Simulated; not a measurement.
# A two-dimensional sheet of TiO₂ of the 1H type: a line through an energy map

One line of a two-coordinate grid on a two-dimensional sheet of TiO₂ of the 1H type (3 atoms in the cell): lattice constant a of the sheet (both vectors scaled alike) is varied, at thickness: height of O2 above O3, all heights scaled alike = 2.079 Å.

Method: DFT PBE+D3(BJ), scalar-relativistic, plane waves, PAW.

21 further runs of the same task are left out: 1 for a known fault of the program, 1 that didn't finish, 19 set aside as unsound or not needed. Runs told in other sessions of the task aren't counted.

## (1) The system as given

The structure is hexagonal, space group P-6m2 (No. 187). The conventional cell has a = 2.698 Å, b = 2.698 Å, c = 32.000 Å, α = 90.00°, β = 90.00°, γ = 120.00°. Ti (site symmetry -6m2) has 6 O at 1.87 Å in its first shell of neighbours. O (site symmetry 3m) is surrounded by 3 Ti at 1.87 Å.

Coordinates:

```
Ti O
1.0
     2.69800    0.00000    0.00000
    -1.34900    2.33654    0.00000
     0.00000    0.00000   32.00000
Ti O
1 2
Direct
  0.00000 0.00000 0.50000
  0.33333 0.66667 0.53248
  0.33333 0.66667 0.46752
```

This is the geometry of the first run shown, built on a cell relaxed beforehand with the same method.

## (2) The scan

Atoms count from 1 in the order of the input.

The lattice constant and the thickness of a sheet are varied, nothing relaxed.

First coordinate, lattice constant a of the sheet (both vectors scaled alike): 7 values from 2.698 to 3.042 Å. Second coordinate, thickness: height of O2 above O3, all heights scaled alike: 7 values from 2.079 to 2.430 Å.

Nothing else is relaxed. Points are written as (first, second).

## (3) Grid point (2.698 Å, 2.079 Å)

The sheet is isolated along c: the input cuts the Coulomb interaction between periodic copies.

Input file input.yaml:

```yaml
crystal:
  lattice:
    - [2.698, 0.0, 0.0]
    - [-1.349, 2.3365365394, 0.0]
    - [0.0, 0.0, 32.0]
  atoms:
    - { symbol: Ti, position: [0.0, 0.0, 0.5] }
    - { symbol: O, position: [0.3333333333, 0.6666666667, 0.532484375] }
    - { symbol: O, position: [0.3333333333, 0.6666666667, 0.467515625] }
  periodic: [true, true, false]
basis:
  ecutwfc: 420
kpoints:
  mp_grid: { grid: [12, 12, 1] }
hamiltonian:
  xc: pbe
  pseudopotentials: { kind: paw, paw: { folder: soft_1 } }
  dispersion: d3bj
scf:
  occupations: { method: gaussian, width: 0.02 }
output:
  forces: true
  stress: true
  eigenvalues: true
```

The run is started by

```
$ dft run input.yaml --threads 1 --pin off --max-ram 3072MiB --backend cpu --events-out ev --progress --plain --runs-dir out
```

Output, cut to the lines that bear on the results:

```text
Warning: RAYON_NUM_THREADS=1 ignored (pool sized by the plan → 1); use --threads N
[...]
Pseudopotentials: kind: paw
Pseudopotential: Ti, paw, valence charge 12, recommended cutoff 420 eV (normal), <dir>
Pseudopotential: O, paw, valence charge 6, recommended cutoff 420 eV (normal), <dir>
Functional definition: PBE
[...]
Crystal: 3 atoms, lattice volume = 201.727 Å³
Basis set: ecut = 420 eV, 3989 PW (Γ), exchange–correlation on 40×40×432 points (8 copies of the dense FFT grid, shifted against one another)
Bands: 16, of which v1, the nominal top of the filled ones, is band 12 counted from 1 (11 counted from 0)
Symmetry: 12 space group operations
Space group: P-6m2 (ITA 187), of the structure as read, at distance tolerance 5.9e-5 Å
k-points: 19 of 144 (time reversal used)
[...]
SCF iter   1: F=—  HF=-3640.411490 eV  |F-HF|=—  |Δ(HF+E_count)|=         —  Δρ=9.17e-2  dr2=1.64e1  ethr=3.10e-3  ⟨swp⟩=16.2  Hψ=3016  notcnv=0
[...]
SCF iter  10: F=-3636.429710 eV  HF=-3636.429710 eV  |F-HF|=3.90e-10  |Δ(HF+E_count)|=   1.17e-8  Δρ=8.97e-7  dr2=9.88e-10  ethr=4.17e-10  ⟨swp⟩=5.8  Hψ=1124  notcnv=0
[...]
SCF converged after 10 iterations
Free energy (F): -3636.429710 eV
[...]
E sigma→0 (E₀):  -3636.429710 eV
Fermi energy:    -7.649921 eV
[...]
--- Forces (eV/Å), atoms counted from 1 ---
  atom   1  Ti     0.00000000    -0.00000000     0.00000000
  atom   2  O      0.00000000    -0.00000000     4.66212117
  atom   3  O     -0.00000000    -0.00000000    -4.66212117
[...]
--- 2D stress c σ (N/m, compression-positive) ---
       26.593352       0.000000       0.000000
       -0.000000      26.593352       0.000000
        0.000000       0.000000       0.000000
  P = ½ c Tr σ = 26.5934 N/m
--- Band table (eV; the first three rows and the last of 19) ---
  k-point 0: bands = ["-64.5788", "-40.9816", "-40.3893", "-40.3893", "-27.2623", "-24.5576", "-13.8385", "-12.0687", "-12.0687", "-10.3349", "-10.3349", "-8.7407", "-4.4483", "-3.0757", "-3.0757", "-2.8654"]
[...]
```

It took 8.7 s on 1 thread of Arm Neoverse V1, shared host; peak memory 0.37 GiB.

From the log: gap on the mesh 1.29 eV; ionisation potential 8.29 eV; electron affinity 7.00 eV.

## (4) The run at (2.755 Å, 2.079 Å)

input.yaml, as its differences from that of step 3:

```diff
@@ -2,4 +2,4 @@
   lattice:
-    - [2.698, 0.0, 0.0]
-    - [-1.349, 2.3365365394, 0.0]
+    - [2.755, 0.0, 0.0]
+    - [-1.3775, 2.3858999874, 0.0]
     - [0.0, 0.0, 32.0]
```

The run is started by

```
$ dft run input.yaml --threads 1 --pin off --max-ram 3072MiB --backend cpu --events-out ev --progress --plain --runs-dir out
```

Output, cut to the lines that bear on the results:

```text
[...]
SCF converged after 10 iterations
Free energy (F): -3636.796403 eV
[...]
E sigma→0 (E₀):  -3636.796403 eV
Fermi energy:    -7.608198 eV
[...]
--- Forces (eV/Å), atoms counted from 1 ---
  atom   1  Ti    -0.00000000    -0.00000000     0.00000000
  atom   2  O      0.00000000    -0.00000000     4.07200499
  atom   3  O      0.00000000    -0.00000000    -4.07200499
[...]
--- 2D stress c σ (N/m, compression-positive) ---
       17.345289       0.000000       0.000000
        0.000000      17.345289       0.000000
        0.000000       0.000000       0.000000
  P = ½ c Tr σ = 17.3453 N/m
--- Band table (eV; the first three rows and the last of 19) ---
  k-point 0: bands = ["-64.6979", "-41.0385", "-40.5891", "-40.5891", "-27.1176", "-24.5081", "-13.6009", "-12.0229", "-12.0229", "-10.3111", "-10.3111", "-8.5659", "-4.5424", "-3.3590", "-3.3590", "-3.0741"]
[...]
```

Run time: 8.6 s. Hardware: 1 thread of Arm Neoverse V1, shared host; peak memory 0.38 GiB.

This gives gap on the mesh 1.17 eV; ionisation potential 8.20 eV; electron affinity 7.02 eV.

## (5) Point (2.812 Å, 2.079 Å)

input.yaml, as its differences from that of step 4:

```diff
@@ -2,4 +2,4 @@
   lattice:
-    - [2.755, 0.0, 0.0]
-    - [-1.3775, 2.3858999874, 0.0]
+    - [2.812, 0.0, 0.0]
+    - [-1.406, 2.4352634354, 0.0]
     - [0.0, 0.0, 32.0]
```

The run is started by

```
$ dft run input.yaml --threads 1 --pin off --max-ram 3072MiB --backend cpu --events-out ev --progress --plain --runs-dir out
```

Output, cut to the lines that bear on the results:

```text
Warning: RAYON_NUM_THREADS=1 ignored (pool sized by the plan → 1); use --threads N
[...]
[... 4 set-up lines as earlier in the session ...]
[...]
Crystal: 3 atoms, lattice volume = 219.135 Å³
Basis set: ecut = 420 eV, 4319 PW (Γ), exchange–correlation on 40×40×432 points (8 copies of the dense FFT grid, shifted against one another)
Bands: 16, of which v1, the nominal top of the filled ones, is band 12 counted from 1 (11 counted from 0)
[... 1 set-up line as earlier in the session ...]
Space group: P-6m2 (ITA 187), of the structure as read, at distance tolerance 6.0e-5 Å
k-points: 19 of 144 (time reversal used)
[...]
SCF iter   1: F=—  HF=-3641.283746 eV  |F-HF|=—  |Δ(HF+E_count)|=         —  Δρ=9.02e-2  dr2=1.83e1  ethr=3.10e-3  ⟨swp⟩=14.6  Hψ=2795  notcnv=0
[...]
SCF iter  10: F=-3637.024874 eV  HF=-3637.024874 eV  |F-HF|=5.25e-9  |Δ(HF+E_count)|=   2.78e-8  Δρ=2.28e-6  dr2=1.08e-8  ethr=4.17e-10  ⟨swp⟩=10.8  Hψ=2032  notcnv=0
[...]
SCF converged after 10 iterations
Free energy (F): -3637.024874 eV
[...]
E sigma→0 (E₀):  -3637.024874 eV
Fermi energy:    -7.557236 eV
[...]
--- Forces (eV/Å), atoms counted from 1 ---
  atom   1  Ti     0.00000000     0.00000000     0.00000000
  atom   2  O     -0.00000000     0.00000000     3.58483512
  atom   3  O     -0.00000000     0.00000000    -3.58483512
[...]
--- 2D stress c σ (N/m, compression-positive) ---
        9.550665       0.000000       0.000000
       -0.000000       9.550665       0.000000
        0.000000       0.000000       0.000000
  P = ½ c Tr σ = 9.5507 N/m
--- Band table (eV; the first three rows and the last of 19) ---
  k-point 0: bands = ["-64.8161", "-41.1055", "-40.7687", "-40.7687", "-26.9599", "-24.4361", "-13.3636", "-11.9631", "-11.9631", "-10.2705", "-10.2705", "-8.3917", "-4.6450", "-3.6195", "-3.6195", "-3.2727"]
[...]
```

Wall time 9 s (1 thread of Arm Neoverse V1, shared host); peak memory 0.38 GiB.

This gives gap on the mesh 1.05 eV; ionisation potential 8.08 eV; electron affinity 7.03 eV.

## (6) The run at (2.927 Å, 2.079 Å)

input.yaml, as its differences from that of step 5:

```diff
@@ -2,4 +2,4 @@
   lattice:
-    - [2.812, 0.0, 0.0]
-    - [-1.406, 2.4352634354, 0.0]
+    - [2.927, 0.0, 0.0]
+    - [-1.4635, 2.5348563569, 0.0]
     - [0.0, 0.0, 32.0]
```

The run is started by

```
$ dft run input.yaml --threads 1 --pin off --max-ram 3072MiB --backend cpu --events-out ev --progress --plain --runs-dir out
```

Output:

```text
Warning: RAYON_NUM_THREADS=1 ignored (pool sized by the plan → 1); use --threads N
Engine: dft, aarch64-unknown-linux-gnu
[... 4 set-up lines as earlier in the session ...]
  parameter kappa = 0.804
  parameter beta = 0.06672455060314922
  exchange = pbe_x(kappa = kappa, mu = beta*pi^2/3)
  correlation = pbe_c(beta = beta)
Crystal: 3 atoms, lattice volume = 237.425 Å³
Basis set: ecut = 420 eV, 4583 PW (Γ), exchange–correlation on 40×40×432 points (8 copies of the dense FFT grid, shifted against one another)
Bands: 16, of which v1, the nominal top of the filled ones, is band 12 counted from 1 (11 counted from 0)
[... 1 set-up line as earlier in the session ...]
Space group: P-6m2 (ITA 187), of the structure as read, at distance tolerance 6.2e-5 Å
k-points: 19 of 144 (time reversal used)
Non-local potential: Ti, projectors of the file, l = 0: 3, l = 1: 2, l = 2: 3, l = 3: 1
Non-local potential: O, projectors of the file, l = 0: 2, l = 1: 2, l = 2: 1
PAW form: soft (Blöchl's): semilocal exchange-correlation on the pseudo side does not see the compensation charge
PAW one-centre angular grid: Ti, 590 points (default); XC on 64 Gauss nodes
PAW one-centre angular grid: O, 110 points (default); XC on 64 Gauss nodes
Initial density: superposition of atomic densities (neutral atoms: chi_scale 0, normalization atom)
Initial wavefunctions: pseudopotential atomic-orbital guess
Functional: x = pbe(κ = 0.804, μ = 0.2195149727645171), c = pbe(β = 0.06672455060314922)
SCF iter   1: F=—  HF=-3641.702582 eV  |F-HF|=—  |Δ(HF+E_count)|=         —  Δρ=8.87e-2  dr2=2.03e1  ethr=3.10e-3  ⟨swp⟩=13.5  Hψ=2607  notcnv=0
preconditioner: auto → Resta (q_TF=auto, 1.862 Å⁻¹)  ε∞=1.6  [insulator: Δε(μ)=4.349 eV  Ē_g=12.967 eV  σ=0.020 eV  W_gap=1.00  n_scr=18 (ndim 8)  ℏωp=9.6 eV  f_vac=0.817  D(μ)=0.00/eV (n_scr^D=0)  ε∞_Penn≈1.6  vacuum switching on, ρ_ref=1.2e-2 e/Å³]
SCF iter   2: F=—  HF=-3646.110627 eV  |F-HF|=—  |Δ(HF+E_count)|=    4.41e0  Δρ=1.98e-1  dr2=1.12e2  ethr=3.10e-3  ⟨swp⟩=5.6  Hψ=1300  notcnv=0  recentre
preconditioner: auto → LDOS  [insulator: Δε(μ)=0.149 eV  Ē_g=8.193 eV  σ=0.020 eV  W_gap=0.50  n_scr=18 (ndim 8)  ℏωp=9.6 eV  f_vac=0.827  D(μ)=2.35/eV (n_scr^D=12)  ε∞_Penn≈2.4  β→1.0]
SCF iter   3: F=—  HF=-3638.590573 eV  |F-HF|=—  |Δ(HF+E_count)|=    7.52e0  Δρ=5.10e-2  dr2=7.37e0  ethr=3.10e-3  ⟨swp⟩=5.0  Hψ=1127  notcnv=0  defer=5
SCF iter   4: F=—  HF=-3637.222463 eV  |F-HF|=—  |Δ(HF+E_count)|=    1.37e0  Δρ=1.39e-2  dr2=5.73e-1  ethr=3.10e-3  ⟨swp⟩=3.7  Hψ=889  notcnv=0  defer=1
SCF iter   5: F=—  HF=-3637.139585 eV  |F-HF|=—  |Δ(HF+E_count)|=   8.29e-2  Δρ=3.62e-3  dr2=3.61e-2  ethr=2.39e-3  ⟨swp⟩=2.7  Hψ=565  notcnv=0
SCF iter   6: F=—  HF=-3637.135861 eV  |F-HF|=—  |Δ(HF+E_count)|=   3.72e-3  Δρ=5.23e-4  dr2=2.55e-4  ethr=1.50e-4  ⟨swp⟩=3.4  Hψ=788  notcnv=0
SCF iter   7: F=—  HF=-3637.135910 eV  |F-HF|=—  |Δ(HF+E_count)|=   4.95e-5  Δρ=3.51e-4  dr2=3.27e-4  ethr=1.06e-6  ⟨swp⟩=3.8  Hψ=800  notcnv=0
SCF iter   8: F=—  HF=-3637.135862 eV  |F-HF|=—  |Δ(HF+E_count)|=   4.88e-5  Δρ=7.02e-5  dr2=1.26e-5  ethr=1.06e-6  ⟨swp⟩=2.3  Hψ=440  notcnv=0
SCF iter   9: F=—  HF=-3637.135834 eV  |F-HF|=—  |Δ(HF+E_count)|=   2.77e-5  Δρ=1.40e-5  dr2=4.75e-7  ethr=5.26e-8  ⟨swp⟩=3.1  Hψ=602  notcnv=0
SCF iter  10: F=-3637.135834 eV  HF=-3637.135834 eV  |F-HF|=7.00e-9  |Δ(HF+E_count)|=   5.35e-8  Δρ=3.30e-6  dr2=2.54e-8  ethr=4.17e-10  ⟨swp⟩=10.7  Hψ=2038  notcnv=0
SCF 1 converged in 10 iterations: F = -3637.135834 eV  dr2 = 2.54e-8
SCF converged after 10 iterations
Free energy (F): -3637.135834 eV
Harris-Foulkes:  -3637.135834 eV  (|F-HF|=7.00e-9)
Internal energy: -3637.135834 eV  (E = F + TS)
E sigma→0 (E₀):  -3637.135834 eV
Fermi energy:    -7.443543 eV
--- Per-component energies (eV) ---
  E_band       = -609.344721
  E_kinetic    = 617.504035
  E_local      = -50749.042025  (includes V_loc(G=0)·N_el)
  E_nonlocal   = 163.035793
  E_hartree    = 24972.665620
  E_xc         = -260.147659
  E_vxc        = -329.200441  (∫ρ·V_xc dr)
  E_paw        = -1365.369686  (= ΣΔE_a)
  E_vpaw       = -256.977315  (= ΣTr[D̂ρ^β])
  E_aug_tail   = 0.001500  (compensation charges beyond the density's cutoff)
  E_ewald      = 22984.633117
  E_disp       = -0.416529  (pairwise vdW)
  E_smearing   = -0.000000  (= −TS)
  E_closure    = 0.000000  (closes the sum)
  Σ components = -3637.135834   (vs F -3637.135834, Δ=0.00e0)
--- Forces (eV/Å), atoms counted from 1 ---
  atom   1  Ti     0.00000000    -0.00000000     0.00000000
  atom   2  O     -0.00000000    -0.00000000     2.85848762
  atom   3  O      0.00000000    -0.00000000    -2.85848762
  max |Σ_I F_I| component: 6.87e-16 eV/Å
--- 2D stress c σ (N/m, compression-positive) ---
       -2.506457      -0.000000       0.000000
        0.000000      -2.506457       0.000000
        0.000000       0.000000       0.000000
  P = ½ c Tr σ = -2.5065 N/m
--- Band table (eV; the first three rows and the last of 19) ---
  k-point 0: bands = ["-65.0399", "-41.2519", "-41.0739", "-41.0739", "-26.6139", "-24.2394", "-12.8912", "-11.8063", "-11.8063", "-10.1452", "-10.1452", "-8.0470", "-4.8652", "-4.0796", "-4.0796", "-3.6420"]
  k-point 1: bands = ["-65.0338", "-41.2412", "-41.1219", "-41.0829", "-26.5406", "-24.2536", "-12.8241", "-11.9213", "-11.7166", "-10.2631", "-10.2463", "-7.9811", "-5.0829", "-4.1437", "-3.9487", "-3.6981"]
  k-point 2: bands = ["-65.0172", "-41.2513", "-41.2119", "-41.1074", "-26.3436", "-24.2924", "-12.7378", "-12.0758", "-11.4660", "-10.5502", "-10.5027", "-7.8789", "-5.6110", "-4.1946", "-3.8501", "-3.6119"]
  k-point 18: bands = ["-64.9369", "-41.6354", "-41.4356", "-41.0696", "-25.4522", "-24.4577", "-12.8317", "-11.6476", "-11.6406", "-11.5133", "-9.9970", "-8.1494", "-7.0580", "-5.6233", "-3.5358", "-3.3750"]
```

Wall time 9.8 s (1 thread of Arm Neoverse V1, shared host); peak memory 0.39 GiB.

From the log: gap on the mesh 0.77 eV; ionisation potential 7.83 eV; electron affinity 7.06 eV.

## (7) Point (2.985 Å, 2.079 Å)

input.yaml, as its differences from that of step 6:

```diff
@@ -2,4 +2,4 @@
   lattice:
-    - [2.927, 0.0, 0.0]
-    - [-1.4635, 2.5348563569, 0.0]
+    - [2.985, 0.0, 0.0]
+    - [-1.4925, 2.5850858303, 0.0]
     - [0.0, 0.0, 32.0]
```

The run is started by

```
$ dft run input.yaml --threads 1 --pin off --max-ram 3072MiB --backend cpu --events-out ev --progress --plain --runs-dir out
```

Output, cut to the lines that bear on the results:

```text
[...]
SCF converged after 11 iterations
Free energy (F): -3637.045709 eV
[...]
E sigma→0 (E₀):  -3637.045709 eV
Fermi energy:    -7.395399 eV
[...]
--- Forces (eV/Å), atoms counted from 1 ---
  atom   1  Ti    -0.00000000    -0.00000000    -0.00000000
  atom   2  O      0.00000000    -0.00000000     2.59687514
  atom   3  O     -0.00000000    -0.00000000    -2.59687514
[...]
--- 2D stress c σ (N/m, compression-positive) ---
       -7.051597       0.000000       0.000000
       -0.000000      -7.051597      -0.000000
        0.000000       0.000000       0.000000
  P = ½ c Tr σ = -7.0516 N/m
--- Band table (eV; the first three rows and the last of 19) ---
  k-point 0: bands = ["-65.1400", "-41.3231", "-41.2000", "-41.2000", "-26.4296", "-24.1210", "-12.6578", "-11.7110", "-11.7110", "-10.0635", "-10.0635", "-7.8777", "-4.9766", "-4.2801", "-4.2801", "-3.8118"]
[...]
```

Run time: 11 s. Hardware: 1 thread of Arm Neoverse V1, shared host; peak memory 0.39 GiB.

This gives gap on the mesh 0.60 eV (a mesh can miss band crossings, so it may be none).

## (8) The run at (3.042 Å, 2.079 Å)

input.yaml, as its differences from that of step 7:

```diff
@@ -2,4 +2,4 @@
   lattice:
-    - [2.985, 0.0, 0.0]
-    - [-1.4925, 2.5850858303, 0.0]
+    - [3.042, 0.0, 0.0]
+    - [-1.521, 2.6344492783, 0.0]
     - [0.0, 0.0, 32.0]
```

The run is started by

```
$ dft run input.yaml --threads 1 --pin off --max-ram 3072MiB --backend cpu --events-out ev --progress --plain --runs-dir out
```

Output, cut to the lines that bear on the results:

```text
Warning: RAYON_NUM_THREADS=1 ignored (pool sized by the plan → 1); use --threads N
[...]
[... 4 set-up lines as earlier in the session ...]
[...]
Crystal: 3 atoms, lattice volume = 256.448 Å³
Basis set: ecut = 420 eV, 4967 PW (Γ), exchange–correlation on 48×48×432 points (8 copies of the dense FFT grid, shifted against one another)
Bands: 16, of which v1, the nominal top of the filled ones, is band 12 counted from 1 (11 counted from 0)
[... 1 set-up line as earlier in the session ...]
Space group: P-6m2 (ITA 187), of the structure as read, at distance tolerance 6.4e-5 Å
k-points: 19 of 144 (time reversal used)
[...]
SCF iter   1: F=—  HF=-3641.772111 eV  |F-HF|=—  |Δ(HF+E_count)|=         —  Δρ=8.74e-2  dr2=2.24e1  ethr=3.10e-3  ⟨swp⟩=12.2  Hψ=2461  notcnv=0
[...]
SCF iter  12: F=-3636.879646 eV  HF=-3636.879646 eV  |F-HF|=1.19e-8  |Δ(HF+E_count)|=   4.27e-8  Δρ=2.17e-6  dr2=5.98e-9  ethr=4.17e-10  ⟨swp⟩=9.2  Hψ=1838  notcnv=0
[...]
SCF converged after 12 iterations
Free energy (F): -3636.879646 eV
[...]
E sigma→0 (E₀):  -3636.879646 eV
Fermi energy:    -7.340159 eV
[...]
--- Forces (eV/Å), atoms counted from 1 ---
  atom   1  Ti     0.00000000    -0.00000000     0.00000000
  atom   2  O      0.00000000    -0.00000000     2.39329628
  atom   3  O     -0.00000000    -0.00000000    -2.39329628
[...]
--- 2D stress c σ (N/m, compression-positive) ---
      -10.696553       0.000000       0.000000
        0.000000     -10.696553       0.000000
        0.000000       0.000000       0.000000
  P = ½ c Tr σ = -10.6966 N/m
--- Band table (eV; the first three rows and the last of 19) ---
  k-point 0: bands = ["-65.2280", "-41.3877", "-41.3072", "-41.3072", "-26.2452", "-23.9964", "-12.4325", "-11.6088", "-11.6088", "-9.9736", "-9.9736", "-7.7152", "-5.0831", "-4.4580", "-4.4580", "-3.9680"]
[...]
```

Run time: 11 s. Hardware: 1 thread of Arm Neoverse V1, shared host; peak memory 0.42 GiB.

Read from this run: gap on the mesh 0.43 eV (a mesh can miss band crossings, so it may be none).

## (9) The line in numbers

| lattice constant a of the sheet (both vectors scaled alike) (Å) | step | energy (meV/atom) | slope (meV/atom per Å) | band gap on the k-mesh (eV) |
| --- | --- | --- | --- | --- |
| 2.698 | 3 | 235 | −2586 | 1.29 |
| 2.755 | 4 | 113 | −1722 | 1.17 |
| 2.812 | 5 | 37 | −968 | 1.05 |
| 2.870 | – | 0.6 | −301 | 0.92 |
| 2.927 | 6 | 0 | 264 | 0.77 |
| 2.985 | 7 | 30 | 758 | 0.60 |
| 3.042 | 8 | 85 | 1173 | 0.43 |

Energies count from the lowest point of the line. Rows without a step come from runs not printed here or follow by symmetry. Slopes come from the forces (and the stress, where the cell changes), not from differences of energies.

The lowest point computed on the line is at 2.927 Å. A fit to energies and slopes at the lowest point and its two neighbours puts the minimum at 2.8993 Å, with a curvature of about 9900 meV/atom per Å². The highest point computed, at 2.698 Å, lies 235 meV/atom above the lowest. This is one cut through a surface in two coordinates; the map's lowest point lies off it.

These are semilocal Kohn-Sham gaps, which aren't the measured quantity. Such gaps usually fall short of the measured ones.
